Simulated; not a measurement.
# Zn3Co: a trial structure relaxed, part 2 of 2

Where does Zn3Co go from the start given, A15 type (Pm-3n, No. 223)?

DFT r2SCAN, scalar-relativistic, plane waves, PAW. Earlier steps stand in the parts before.

## Step 3: The relaxation

The input, input.yaml:

```yaml
crystal:
  lattice:
    - [4.7042990399, 0.0, 0.0]
    - [0.0, 4.7042990399, 0.0]
    - [0.0, 0.0, 4.7042990399]
  atoms:
    - { symbol: Zn, position: [0.0, 0.5, 0.25] }
    - { symbol: Zn, position: [0.0, 0.5, 0.75] }
    - { symbol: Zn, position: [0.25, 0.0, 0.5] }
    - { symbol: Zn, position: [0.75, 0.0, 0.5] }
    - { symbol: Zn, position: [0.5, 0.75, 0.0] }
    - { symbol: Zn, position: [0.5, 0.25, 0.0] }
    - { symbol: Co, position: [0.0, 0.0, 0.0], spin: 1.42 }
    - { symbol: Co, position: [0.5, 0.5, 0.5], spin: 1.42 }
basis:
  ecutwfc: 500
kpoints:
  mp_grid: { grid: [8, 8, 8] }
hamiltonian:
  xc: r2scan
scf:
  occupations: { method: gaussian, width: 0.1 }
output:
  forces: true
  stress: true
  eigenvalues: true
  populations: true
magnetization:
  spin_polarized: true
relax:
  adjacent_minimum: "off"
  f_tol: 0.01
  max_steps: 80
  cell: { stress_tol: 0.05 }
```

Started as:

```console
$ dft run input.yaml --threads 1 --pin off --max-ram 2560MiB --backend cpu --events-out ev --progress --plain --runs-dir out
```

The program printed:

```text
Warning: RAYON_NUM_THREADS=1 ignored (pool sized by the plan → 1); use --threads N
Engine: dft, x86_64-unknown-linux-gnu
Pseudopotentials: kind: paw
Pseudopotential: Zn, paw, valence charge 12, recommended cutoff 500 eV (meta_gga), Zn.paw
Pseudopotential: Co, paw, valence charge 17, recommended cutoff 500 eV (meta_gga), Co.paw
Functional definition: r2SCAN
  parameter k0 = 0.174
  parameter k1 = 0.065
  parameter a1 = 4.9479
  exchange = r2scan_x(k0 = k0, k1 = k1, a1 = a1)
  correlation = r2scan_c
Crystal: 8 atoms, lattice volume = 104.108 Å³
Basis set: ecut = 500 eV, 2601 PW (Γ), exchange–correlation on 144×144×144 points (64 copies of the dense FFT grid, shifted against one another)
Bands: 66, of which v1, the nominal top of the filled ones, is band 53 counted from 1 (52 counted from 0)
Symmetry: 48 space group operations
Space group: Pm-3n (ITA 223), of the structure as read, at distance tolerance 4.7e-5 Å
Magnetic group: BNS 223.104 (UNI 1606), of the structure as read, at distance tolerance 4.7e-5 Å
k-points: 35 of 512
Non-local potential: Zn, projectors of the file, l = 0: 2, l = 1: 2, l = 2: 3, l = 3: 1
Non-local potential: Co, projectors of the file, l = 0: 3, l = 1: 2, l = 2: 3, l = 3: 1
PAW form: soft (Blöchl's): semilocal exchange-correlation on the pseudo side does not see the compensation charge
PAW frozen core: Zn, regenerated for the run's functional (the file was generated under x = pbe(κ = 0.804, μ = 0.2195149727645171), c = pbe(β = 0.06672455060314922))
PAW frozen core: Co, regenerated for the run's functional (the file was generated under x = pbe(κ = 0.804, μ = 0.2195149727645171), c = pbe(β = 0.06672455060314922))
PAW one-centre angular grid: Zn, 590 points (default); XC on 261 of its mesh's 2673 points in the sphere
PAW one-centre angular grid: Co, 590 points (default); XC on 160 Gauss nodes
Initial density: superposition of atomic densities (chi_scale 0.1, normalization cell)
Starting moments: Σ|m| = 2.84 μB on 2 of 8 sites
Initial wavefunctions: pseudopotential atomic-orbital guess
Functional: x = r2scan, c = r2scan; τ floored in thin density (d = 2e-4 eV/Å³)
SCF iter   1: F=—  HF=-30212.496530 eV  |F-HF|=—  |Δ(HF+E_count)|=         —  Δρ=3.89e-2 (↑3.89e-2 ↓3.07e-2)  dr2=6.22e0  dr2_τ=1.70e-2  dr2_m=6.92e-2  M=2.637 μB ∫|m|=2.960 μB  β_m=1.00  ethr=3.10e-3  ⟨swp⟩=6.1  Hψ=17623  notcnv=0  defer=73
Mixer restart at iter 1: flushing history
preconditioner: auto → Kerker (q_TF=auto, 2.736 Å⁻¹)  [metal: Δε(μ)=0.008 eV  Ē_g=10.330 eV  σ=0.100 eV  W_gap=0.05  n_scr=32 (ndim 8)  ℏωp=34.5 eV  f_vac=0.000  D(μ)=9.36/eV (n_scr^D=122)]
spin=Collinear: Kerker preconditioning applied to the charge; magnetization (m = ρ↑ − ρ↓) channel mixes plain (no charge-response kernel on spin).
SCF iter   2: F=—  HF=-30214.160923 eV  |F-HF|=—  |Δ(HF+E_count)|=    1.66e0  Δρ=2.21e-2 (↑1.91e-2 ↓2.21e-2)  dr2=3.05e0  dr2_τ=6.10e-3  dr2_m=5.16e-3  M=2.502 μB ∫|m|=2.931 μB  β_m=1.00  ethr=3.10e-3  ⟨swp⟩=3.3  Hψ=9345  notcnv=0  defer=385  κ⁻¹=1.0e0(r=1)
SCF iter   3: F=—  HF=-30215.633027 eV  |F-HF|=—  |Δ(HF+E_count)|=    1.47e0  Δρ=1.37e-2 (↑1.15e-2 ↓1.37e-2)  dr2=1.24e0  dr2_τ=1.26e-3  dr2_m=1.01e-2  M=2.267 μB ∫|m|=2.807 μB  β_m=1.00  ethr=2.88e-3  ⟨swp⟩=2.6  Hψ=6445  notcnv=0  defer=392  κ⁻¹=5.7e-2(r=2)
SCF iter   4: F=—  HF=-30214.789102 eV  |F-HF|=—  |Δ(HF+E_count)|=   8.44e-1  Δρ=1.11e-2 (↑1.05e-2 ↓1.11e-2)  dr2=2.17e-1  dr2_τ=5.18e-3  dr2_m=1.10e-3  M=2.061 μB ∫|m|=2.565 μB  β_m=1.00  ethr=1.17e-3  ⟨swp⟩=3.5  Hψ=9957  notcnv=0  defer=381  κ⁻¹=7.2e-3(r=3)
SCF iter   5: F=—  HF=-30215.326429 eV  |F-HF|=—  |Δ(HF+E_count)|=         —  Δρ=1.04e-2 (↑1.04e-2 ↓5.07e-3)  dr2=1.02e-1  dr2_τ=2.05e-3  dr2_m=1.04e-2  M=2.075 μB ∫|m|=2.436 μB  β_m=1.00  ethr=2.05e-4  ⟨swp⟩=2.8  Hψ=9768  notcnv=0  defer=395
Mixer restart at iter 5: flushing history
SCF iter   6: F=—  HF=-30215.434376 eV  |F-HF|=—  |Δ(HF+E_count)|=   1.08e-1  Δρ=7.68e-3 (↑6.43e-3 ↓7.68e-3)  dr2=1.08e-1  dr2_τ=2.02e-3  dr2_m=6.50e-4  M=2.090 μB ∫|m|=2.461 μB  β_m=1.00  ethr=9.58e-5  ⟨swp⟩=2.0  Hψ=5226  notcnv=0  defer=395  κ⁻¹=1.0e0(r=1)
SCF iter   7: F=—  HF=-30215.482452 eV  |F-HF|=—  |Δ(HF+E_count)|=   4.81e-2  Δρ=7.05e-3 (↑5.56e-3 ↓7.05e-3)  dr2=9.46e-2  dr2_τ=1.67e-3  dr2_m=7.81e-4  M=2.100 μB ∫|m|=2.478 μB  β_m=1.00  ethr=9.58e-5  ⟨swp⟩=1.7  Hψ=4826  notcnv=0  defer=396  κ⁻¹=4.3e-2(r=2)
SCF iter   8: F=—  HF=-30215.601548 eV  |F-HF|=—  |Δ(HF+E_count)|=   1.19e-1  Δρ=1.90e-3 (↑1.65e-3 ↓1.90e-3)  dr2=1.90e-2  dr2_τ=5.07e-5  dr2_m=9.12e-5  M=2.161 μB ∫|m|=2.581 μB  β_m=1.00  ethr=8.93e-5  ⟨swp⟩=2.3  Hψ=8882  notcnv=0  defer=396  κ⁻¹=2.6e-3(r=3)
SCF iter   9: F=—  HF=-30215.596169 eV  |F-HF|=—  |Δ(HF+E_count)|=   5.38e-3  Δρ=1.05e-3 (↑1.05e-3 ↓6.00e-4)  dr2=2.19e-3  dr2_τ=2.62e-5  dr2_m=2.29e-4  M=2.149 μB ∫|m|=2.568 μB  β_m=1.00  ethr=1.79e-5  ⟨swp⟩=2.1  Hψ=8062  notcnv=0  defer=383  κ⁻¹=1.7e-4(r=4)
SCF iter  10: F=—  HF=-30215.597992 eV  |F-HF|=—  |Δ(HF+E_count)|=   1.82e-3  Δρ=7.55e-4 (↑7.55e-4 ↓5.06e-4)  dr2=9.79e-4  dr2_τ=3.82e-6  dr2_m=1.74e-5  M=2.154 μB ∫|m|=2.575 μB  β_m=1.00  ethr=2.06e-6  ⟨swp⟩=2.0  Hψ=8336  notcnv=0  defer=383  κ⁻¹=1.6e-4(r=5)
SCF iter  11: F=—  HF=-30215.597954 eV  |F-HF|=—  |Δ(HF+E_count)|=   3.84e-5  Δρ=4.52e-4 (↑4.52e-4 ↓2.79e-4)  dr2=3.05e-4  dr2_τ=2.49e-6  dr2_m=8.99e-6  M=2.153 μB ∫|m|=2.571 μB  β_m=1.00  ethr=9.23e-7  ⟨swp⟩=1.6  Hψ=4948  notcnv=0  defer=383  κ⁻¹=9.3e-5(r=6)
SCF iter  12: F=—  HF=-30215.597932 eV  |F-HF|=—  |Δ(HF+E_count)|=   2.18e-5  Δρ=2.63e-4 (↑8.01e-5 ↓2.63e-4)  dr2=7.18e-5  dr2_τ=8.10e-7  dr2_m=8.80e-6  M=2.153 μB ∫|m|=2.569 μB  β_m=1.00  ethr=2.88e-7  ⟨swp⟩=2.0  Hψ=8342  notcnv=0  defer=383  κ⁻¹=1.3e-5(r=7)
SCF iter  13: F=—  HF=-30215.597957 eV  |F-HF|=—  |Δ(HF+E_count)|=   2.55e-5  Δρ=7.21e-5 (↑4.39e-5 ↓7.21e-5)  dr2=4.95e-6  dr2_τ=7.02e-8  dr2_m=5.66e-7  M=2.154 μB ∫|m|=2.571 μB  β_m=1.00  ethr=6.77e-8  ⟨swp⟩=2.0  Hψ=6604  notcnv=0  defer=383  κ⁻¹=2.4e-6(r=8)
SCF iter  14: F=—  HF=-30215.597968 eV  |F-HF|=—  |Δ(HF+E_count)|=   1.10e-5  Δρ=5.95e-5 (↑3.07e-5 ↓5.95e-5)  dr2=6.19e-6  dr2_τ=1.59e-8  dr2_m=2.51e-7  M=2.155 μB ∫|m|=2.573 μB  β_m=1.00  ethr=4.67e-9  ⟨swp⟩=2.1  Hψ=8409  notcnv=0  defer=383  κ⁻¹=3.3e-6(r=8)
SCF iter  15: F=—  HF=-30215.597967 eV  |F-HF|=—  |Δ(HF+E_count)|=   9.61e-7  Δρ=1.67e-5 (↑9.94e-6 ↓1.67e-5)  dr2=4.83e-7  dr2_τ=2.64e-9  dr2_m=2.23e-8  M=2.155 μB ∫|m|=2.573 μB  β_m=1.00  ethr=4.67e-9  ⟨swp⟩=2.0  Hψ=7615  notcnv=0  defer=383  κ⁻¹=6.8e-7(r=8)
SCF iter  16: F=—  HF=-30215.597968 eV  |F-HF|=—  |Δ(HF+E_count)|=   2.48e-7  Δρ=1.49e-5 (↑9.20e-6 ↓1.49e-5)  dr2=3.28e-7  dr2_τ=1.54e-9  dr2_m=9.88e-9  M=2.155 μB ∫|m|=2.573 μB  β_m=1.00  ethr=4.56e-10  ⟨swp⟩=2.0  Hψ=8372  notcnv=0  defer=383  κ⁻¹=8.0e-7(r=8)
SCF iter  17: F=—  HF=-30215.597968 eV  |F-HF|=—  |Δ(HF+E_count)|=   2.89e-7  Δρ=3.43e-6 (↑2.80e-6 ↓3.43e-6)  dr2=1.19e-8  dr2_τ=2.25e-10  dr2_m=1.26e-9  M=2.155 μB ∫|m|=2.573 μB  β_m=1.00  ethr=3.09e-10  ⟨swp⟩=2.0  Hψ=8369  notcnv=0  defer=383  κ⁻¹=2.2e-7(r=8)
SCF iter  18: F=—  HF=-30215.597968 eV  |F-HF|=—  |Δ(HF+E_count)|=   1.90e-8  Δρ=6.58e-6 (↑4.43e-6 ↓6.58e-6)  dr2=1.64e-8  dr2_τ=6.00e-10  dr2_m=2.66e-8  M=2.155 μB ∫|m|=2.572 μB  β_m=1.00  ethr=1.13e-11  ⟨swp⟩=9.8  Hψ=24741  notcnv=0  κ⁻¹=3.7e-7(r=8)
SCF iter  19: F=-30215.597968 eV  HF=-30215.597968 eV  |F-HF|=1.22e-8  |Δ(HF+E_count)|=   5.25e-8  Δρ=3.08e-6 (↑1.49e-6 ↓3.08e-6)  dr2=1.84e-8  dr2_τ=4.10e-11  dr2_m=7.45e-10  M=2.155 μB ∫|m|=2.573 μB  ethr=1.13e-11  ⟨swp⟩=4.0  Hψ=15075  notcnv=0
SCF 1 converged in 19 iterations: F = -30215.597968 eV  dr2 = 1.84e-8
relax step   1: F+E_penalty+E_count = -30215.59796788 eV  Δ(F+E_penalty+E_count) = +0.000e0 eV  max|allowed force component| = 9.975e-18 eV/Å  Δτ_max = 0.0000 Å  P = -0.359 GPa  Ω = 104.108 Å³  (19 SCF iters, dr2 threshold 1.00e-7 eV, accepted)
[... 19 lines left out ...]
relax step   2: F+E_penalty+E_count = -30215.59835603 eV  Δ(F+E_penalty+E_count) = -3.882e-4 eV  max|allowed force component| = 3.701e-17 eV/Å  Δτ_max = 0.0000 Å  P = -0.132 GPa  Ω = 103.912 Å³  energy of the carried Pulay correction = +8.730e-5 eV  (10 SCF iters, dr2 threshold 3.22e-7 eV, accepted)
[... 15 lines left out ...]
relax step   3: F+E_penalty+E_count = -30215.59845414 eV  Δ(F+E_penalty+E_count) = -9.811e-5 eV  max|allowed force component| = 3.831e-17 eV/Å  Δτ_max = 0.0000 Å  P = +0.001 GPa  Ω = 103.797 Å³  energy of the carried Pulay correction = +1.384e-4 eV  (10 SCF iters, dr2 threshold 4.39e-8 eV, accepted)
[... 21 lines left out ...]
relax step   4: F+E_penalty+E_count = -30215.59834170 eV  Δ(F+E_penalty+E_count) = +1.124e-4 eV  max|allowed force component| = 3.845e-17 eV/Å  Δτ_max = 0.0000 Å  P = -0.001 GPa  Ω = 103.797 Å³  stress off target by 1.01e-3 GPa  SCF on the basis re-selected at this cell (its energy is not comparable with the rows above)  (16 SCF iters)
basis re-selected at this cell: Δ(F+E_penalty+E_count) = +1.124e-4 eV, ΔP = -0.002 GPa vs the last step (what re-selecting the basis moved, of the pressure what is left beyond the Pulay correction that the steps carried, after the strain that the cell walked since its last selection, with what the two solves' SCF thresholds leave and, on support functions, any second-order correction that the steps lacked; it is no measure of the basis error at this ecutwfc). This SCF's stress stands 1.01e-3 GPa from its target on what of the cell is left free (relax.cell.stress_tol is 5.00e-2 GPa) and its largest allowed force component is 3.85e-17 eV/Å (relax.f_tol is 1.00e-2 eV/Å): within both
an SCF from antiferromagnetic starting moments (0.00, 0.00, 0.00, 0.00, 0.00, 0.00, -1.42, 1.42 Bohr magnetons, atom by atom) was not made, so that it is not known whether that order lies lower: the deck asks for what bars it, or types moments that do (magnetization.spin_polarized, in the input reference, names some of the keys), or the run goes by scf.lower_state_search: light, the default, which as a rule tries one only behind a close that has lost an order of both signs, or on which an open d or half-filled 4f shell of a PAW file has lost a moment that was set nearer to Hund's than to what is left; or, under a Hubbard U, one that names an f shell that the input leaves bare beside given moments, or a larger moment for a shell of low spin that is given one. standard, with a start from the atoms, tries one behind each close (in a relaxation, ahead of its steps or at their end). To set out from that order, type those moments (crystal.atoms[].spin; where shells were raised to Hund's moment, beside crystal.symmetry.detect: false) under scf.lower_state_search: light. The bands of the close that named these starting moments, or of the one ahead of a search that led to it (under cold or Methfessel-Paxton smearing those of the Gaussian ahead of it) read a cost of +13.42 meV for the turn to them, carried on from a small turn (+13.42 by the pairs of d shells alone)
SCF converged after 16 iterations
Stability not checked: this state was not tested for a lower state beside it, because the mixer in use, unlike msr1, does not test its closes by its own steps (another_mixer; see scf.mixing.algorithm and scf.lower_state_search)
Magnetization: 2.1497 μB (54.0749 up, 51.9251 down)
Absolute magnetization: 2.5787 μB (∫|ρ↑−ρ↓|, with the PAW one-centre terms)
Spin contamination: 0.1600 ħ² per cell (⟨S²⟩ above its minimum at these occupations)
Per-site moments (μB) at R_I (Å): [(-0.0074218146074466985, 0.9692954838099886), (-0.007421814607446742, 0.9692954838099886), (-0.007421814607446696, 0.9692954838099886), (-0.007421814607446805, 0.9692954838099886), (-0.007421814607446724, 0.9692954838099886), (-0.007421814607446642, 0.9692954838099886), (1.1448944981535887, 1.083705296041341), (1.1448944981535885, 1.083705296041341)]
Free energy (F): -30215.598342 eV
Harris-Foulkes:  -30215.598342 eV  (|F-HF|=0.00e0)
Internal energy: -30215.565888 eV  (E = F + TS)
E sigma→0 (E₀):  -30215.582115 eV
Entropy (-TS):   -0.032454 eV (-4.057 meV/atom)
Fermi energy:    13.525684 eV
--- Per-component energies (eV) ---
  E_band       = -231.593028
  E_kinetic    = 1698.108329
  E_local      = -15164.183182  (includes V_loc(G=0)·N_el)
  E_nonlocal   = 4607.092315
  E_hartree    = 6409.615594
  E_xc         = -1064.088313
  E_vxc        = -790.666135  (∫ρ·V_xc dr)
  E_paw        = -14131.119795  (= ΣΔE_a)
  E_vpaw       = -3450.059710  (= ΣTr[D̂ρ^β])
  E_aug_tail   = -0.000122  (compensation charges beyond the density's cutoff)
  E_vtau       = 48.884383  (kinetic-family band-sum trace: ∫τ·v_τ [+ j·A + Jᵃ·Aᵃ] dr)
  E_ewald      = -12569.304589
  E_core_change = -1.686125  (= ΣΔE_core)
  E_smearing   = -0.032454  (= −TS)
  E_closure    = 0.000000  (closes the sum)
  Σ components = -30215.598342   (vs F -30215.598342, Δ=0.00e0)
--- Forces (eV/Å), atoms counted from 1 ---
  atom   1  Zn     0.00000000    -0.00000000    -0.00000000
  atom   2  Zn    -0.00000000     0.00000000     0.00000000
  atom   3  Zn     0.00000000    -0.00000000    -0.00000000
  atom   4  Zn    -0.00000000     0.00000000     0.00000000
  atom   5  Zn    -0.00000000     0.00000000     0.00000000
  atom   6  Zn     0.00000000    -0.00000000    -0.00000000
  atom   7  Co    -0.00000000     0.00000000    -0.00000000
  atom   8  Co    -0.00000000     0.00000000     0.00000000
  max |Σ_I F_I| component: 1.16e-17 eV/Å
--- Stress (GPa, compression-positive) ---
       -0.001006      -0.000000       0.000000
       -0.000000      -0.001006       0.000000
        0.000000       0.000000      -0.001006
  P = ⅓ Tr σ = -0.0010 GPa (-0.010 kbar)
--- Band table (eV; the first three rows and the last of 70) ---
  k-point 0 ↑: bands = ["-85.2116", "-85.2116", "-47.0760", "-47.0760", "-47.0760", "-47.0756", "-47.0756", "-47.0756", "2.4170", "4.5046", "4.5046", "4.8810", "4.9467", "4.9467", "4.9467", "5.2973", "5.3283", "5.3283", "5.3283", "5.4978", "5.6821", "5.6821", "5.6821", "5.6986", "5.6986", "6.1059", "6.1059", "6.1059", "6.2759", "6.2759", "6.2759", "6.2867", "6.2867", "6.3210", "6.3210", "6.3210", "6.3214", "6.3214", "6.3214", "8.8015", "8.8015", "10.3860", "10.3860", "10.3860", "11.1850", "11.1850", "11.1850", "11.4537", "11.4537", "11.6081", "11.6081", "11.6081", "12.2262", "13.7734", "13.7734", "17.2505", "17.2505", "18.1667", "18.1667", "18.1667", "18.5391", "18.5391", "18.5391", "19.4358", "19.4358", "19.4358"]
[... 3 lines left out ...]
--- Relaxed structure (3 steps of the walk, 3 accepted, 1 SCFs on fresh bases) ---
  F+E_penalty+E_count = -30215.59834170 eV   max|allowed force component| = 3.845e-17 eV/Å   (the final SCF, on the basis selected at the relaxed cell)
  cell:  # Å, volume = 103.7975 Å³
    - [4.699614466957521, -1.023150282955719e-34, -7.623472696532808e-35]
    - [-1.1836444449879886e-34, 4.699614466957521, 6.419766481290786e-35]
    - [-1.2037062152420224e-35, 6.419766481290786e-35, 4.699614466957521]
  atoms:
    - { symbol: Zn, position: [2.5454098514602336e-36, 0.5, 0.25] }
    - { symbol: Zn, position: [-8.66238954685416e-37, 0.5, 0.75] }
    - { symbol: Zn, position: [0.25, 2.1389438804155345e-36, 0.5] }
    - { symbol: Zn, position: [0.75, 7.043189039249906e-36, 0.5] }
    - { symbol: Zn, position: [0.5, 0.75, -3.5115994547631986e-36] }
    - { symbol: Zn, position: [0.5, 0.25, -1.6458540139022963e-36] }
    - { symbol: Co, position: [-6.196940214287996e-36, 2.2455579056075862e-36, 1.6591807670513024e-36] }
    - { symbol: Co, position: [0.5, 0.5, 0.5] }
--- Löwdin populations: 8 sites ---
  site symbol       q [e]    m [muB]
     0     Zn     11.2887     0.0046
     1     Zn     11.2887     0.0046
     2     Zn     11.2887     0.0046
     3     Zn     11.2887     0.0046
     4     Zn     11.2887     0.0046
     5     Zn     11.2887     0.0046
     6     Co     17.4642     1.0934
     7     Co     17.4642     1.0934
  spilling = 0.031505 (of n_electrons = 106.000000)
```

Run time: 3.6 min. Hardware: 1 thread of Intel Xeon 6975P-C (Granite Rapids), shared host; peak memory 0.97 GiB.

The steps of the relaxation:

| step | energy from step 1 (eV/cell) | largest force component (eV/Å) | pressure (GPa) | volume (Å³) |
| --- | --- | --- | --- | --- |
| 1 | 0.0000 | 0.0000 | -0.36 | 104.11 |
| 2 | -0.0004 | 0.0000 | -0.13 | 103.91 |
| 3 | -0.0005 | 0.0000 | 0.00 | 103.80 |
| 4 | -0.0004 | 0.0000 | 0.00 | 103.80 |

Step 1 is the start. Step 4 repeats the geometry before it on a plane-wave basis chosen anew for that cell, so its energy need not be comparable with the rows above.

|  | before | after | change |
| --- | --- | --- | --- |
| a (Å) | 4.704 | 4.700 | -0.1 % |
| b (Å) | 4.704 | 4.700 | -0.1 % |
| c (Å) | 4.704 | 4.700 | -0.1 % |
| volume (Å³/atom) | 13.01 | 12.97 | -0.3 % |
| shortest distance (Å) | 2.352 | 2.350 | -0.1 % |
| space group (0.01 Å) | Pm-3n | Pm-3n | same |

Forces and stress were held to the start's 48 operations: a distortion of lower symmetry was not tested.

Per atom:

```tsv
atom	moment in the atom's sphere (μB)	Löwdin electrons
Zn1	-0.01	11.29
Zn2	-0.01	11.29
Zn3	-0.01	11.29
Zn4	-0.01	11.29
Zn5	-0.01	11.29
Zn6	-0.01	11.29
Co7	1.14	17.46
Co8	1.14	17.46
```

The Löwdin counts miss 3.34 of the 106 electrons, which the atomic orbitals do not span, so they are no charges.

## Step 4: Results

What follows sums up all 2 parts. Changes of volume or cell count from the first structure of part 1.

Formation energies count from the elements, computed with the same settings in runs not shown here.

```
                          quantity                                                                      value
                              cell  a = 4.700 Å, b = 4.700 Å, c = 4.700 Å, α = 90.00°, β = 90.00°, γ = 90.00°
                       space group                                                            Pm-3n (No. 223)
                            volume                                                              12.97 Å³/atom
                   gap on the mesh                                                               none (metal)
formation energy from the elements                                                             +0.186 eV/atom
                    largest moment                                                                    1.14 μB
```

**Reading.** The space group stayed Pm-3n, and from the first guess the volume went from 13.01 to 12.97 Å³/atom. The formation energy of +0.19 eV/atom is positive, so the elements lie lower than this structure; another structure of the compound can lie lower. The magnetic state reached may not be the lowest one.
